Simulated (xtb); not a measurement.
# GFN2-xTB (hess scc accuracy 0.3) run of C3H3BN2 (SMILES CB(C#N)C#N)

Wanted: the harmonic vibrations of C3H3BN2. 

The results are computed with xtb 6.7.1 later snapshot.

4 further runs of the same task are left out: 4 set aside as unsound or not needed.

**1. The molecule**

C3H3BN2 has 9 atoms, charge 0, and is taken as a singlet. As SMILES, `CB(C#N)C#N`. The shape was relaxed beforehand at GFN2-xTB.

Bond lengths: C1–B2 1.564 Å, B2–C3 1.521 Å, C3–N4 1.148 Å, B2–C5 1.521 Å, C5–N6 1.148 Å, C1–H7 1.093 Å, C1–H8 1.088 Å, C1–H9 1.088 Å. Some angles: C1–B2–C3 121.2°, C1–B2–C5 121.3°, C3–B2–C5 117.5°, B2–C3–N4 179.5°, B2–C5–N6 179.5°, B2–C1–H7 107.7°, B2–C1–H8 113.4°, B2–C1–H9 113.4°, H7–C1–H8 106.3°, H7–C1–H9 106.3°.

**2. Vibrational wavenumbers at GFN2-xTB (hess scc accuracy 0.3)**

xcontrol

```
$hess
   sccacc=0.3
$end
```

mol.coord

```
$coord
     -0.774749916574     -1.106207878833      1.856126794130  c
      0.300296378464      0.310727666672     -0.505407252031  b
      1.566582957315     -1.119379269922     -2.652306204957  c
      2.521593848917     -2.215949545520     -4.262541835751  n
      0.050739146446      3.160755916049     -0.775260142628  c
     -0.145282144461      5.313569711745     -0.960415508319  n
     -2.730899914480     -1.626770734384      1.440897272766  h
      0.212291832840     -2.860383948540      2.275834966409  h
     -0.833482604527      0.056332735775      3.550946566262  h
$end
```

The run is started by

```console
xtb --chrg 0 --hess --gfn 2 -I xcontrol -- mol.coord | tee mol.out
```

The program printed:

```text
* xtb version 6.7.1
[...]
          :  # basis functions                  27          :
[...]
          :  # electrons                        28          :
[...]
          :  Hamiltonian                  GFN2-xTB          :
[...]
          :  net charge                          0          :
          :  unpaired electrons                  0          :
[...]
   *** convergence criteria satisfied after 12 iterations ***
[...]
         ::                     SUMMARY                     ::
         :::::::::::::::::::::::::::::::::::::::::::::::::::::
         :: total energy             -14.919059893800 Eh    ::
         :: gradient norm              0.000053094785 Eh/a0 ::
         :: HOMO-LUMO gap              2.374005302960 eV    ::
         ::.................................................::
         :: SCC energy               -15.218515912503 Eh    ::
         :: -> isotropic ES            0.031591654716 Eh    ::
         :: -> anisotropic ES          0.003944612026 Eh    ::
         :: -> anisotropic XC          0.035267831059 Eh    ::
         :: -> dispersion             -0.004592369226 Eh    ::
         :: repulsion energy           0.299456018703 Eh    ::
         :: add. restraining           0.000000000000 Eh    ::
         :: total charge              -0.000000000000 e     ::
         :::::::::::::::::::::::::::::::::::::::::::::::::::::
[...]
        14        2.0000           -0.4281245             -11.6499 (HOMO)
        15                         -0.3408795              -9.2758 (LUMO)
[...]
     #   Z          covCN         q      C6AA      α(0)
     1   6          3.675    -0.178    24.245     7.056
     2   5          2.709     0.269    17.447     7.005
     3   6          1.815     0.046    30.015     8.852
     4   7          0.911    -0.187    25.064     7.241
     5   6          1.815     0.046    30.014     8.852
     6   7          0.911    -0.187    25.064     7.241
     7   1          0.924     0.079     1.991     2.207
     8   1          0.925     0.057     2.238     2.339
     9   1          0.925     0.057     2.240     2.340
[...]
     #   Z sym  total        # sym  WBO       # sym  WBO       # sym  WBO
 ---------------------------------------------------------------------------
     1   6      3.985 --     2      1.053     9      0.971     8      0.971
                             7      0.922
     2   5      3.298 --     1      1.053     5      0.996     3      0.996
     3   6      3.906 --     4      2.864     2      0.996
     4   7      3.022 --     3      2.864
     5   6      3.906 --     6      2.864     2      0.996
     6   7      3.022 --     5      2.864
     7   1      0.994 --     1      0.922
     8   1      0.997 --     1      0.971
     9   1      0.997 --     1      0.971
 ---------------------------------------------------------------------------
[...]
molecular dipole:
                 x           y           z       tot (Debye)
 q only:       -0.403      -0.493       0.798
   full:       -0.584      -0.719       1.165       3.783
molecular quadrupole (traceless):
[...]
 projected vibrational frequencies (cm⁻¹)
eigval :       -0.00    -0.00    -0.00     0.00     0.00     0.00
eigval :       46.27   104.82   153.79   172.27   286.81   409.23
eigval :      482.58   503.21   610.34   766.14   856.94  1136.26
eigval :     1147.23  1365.36  1445.10  1466.98  2331.42  2345.75
eigval :     2967.89  3034.39  3035.39
 reduced masses (amu)
    1:      4.25    2:     10.30    3:      8.57    4:     11.71    5:      7.47    6:      6.28
    7:      1.03    8:     10.15    9:      5.88   10:      3.60   11:     12.28   12:      7.20
[...]
         ::                  THERMODYNAMIC                  ::
         :::::::::::::::::::::::::::::::::::::::::::::::::::::
         :: total free energy         -14.894269900564 Eh   ::
         ::.................................................::
         :: total energy              -14.919059894651 Eh   ::
         :: zero point energy           0.056198252589 Eh   ::
         :: G(RRHO) w/o ZPVE           -0.031408258502 Eh   ::
         :: G(RRHO) contrib.            0.024789994087 Eh   ::
         :::::::::::::::::::::::::::::::::::::::::::::::::::::
[...]
          | TOTAL ENERGY              -14.919059894651 Eh   |
          | TOTAL ENTHALPY            -14.854708549849 Eh   |
          | TOTAL FREE ENERGY         -14.894269900564 Eh   |
          | GRADIENT NORM               0.000053230519 Eh/α |
[...]
```

Standard error:

```text
normal termination of xtb
```

It took 0.14 s on 1 thread of Arm Neoverse V2, shared host.

**3. Summary of results**

At GFN2-xTB (hess scc accuracy 0.3):

| quantity | value |
| --- | --- |
| total energy | -14.91906 Eh |
| dipole moment | 3.78 D |
| HOMO energy | -11.65 eV |
| LUMO energy | -9.28 eV |
| HOMO–LUMO gap | 2.37 eV |
| dispersion energy | -12.06 kJ/mol |
| mean polarisability (D4 model) | 53.1 bohr³ |
| lowest harmonic wavenumber | 46 cm⁻¹ |
| highest harmonic wavenumber | 3035 cm⁻¹ |
| zero-point energy | 147.5 kJ/mol |

All 21 modes are real, so the shape is a minimum at this level. Mulliken charges run from -0.19 on N4 to +0.27 on B2.
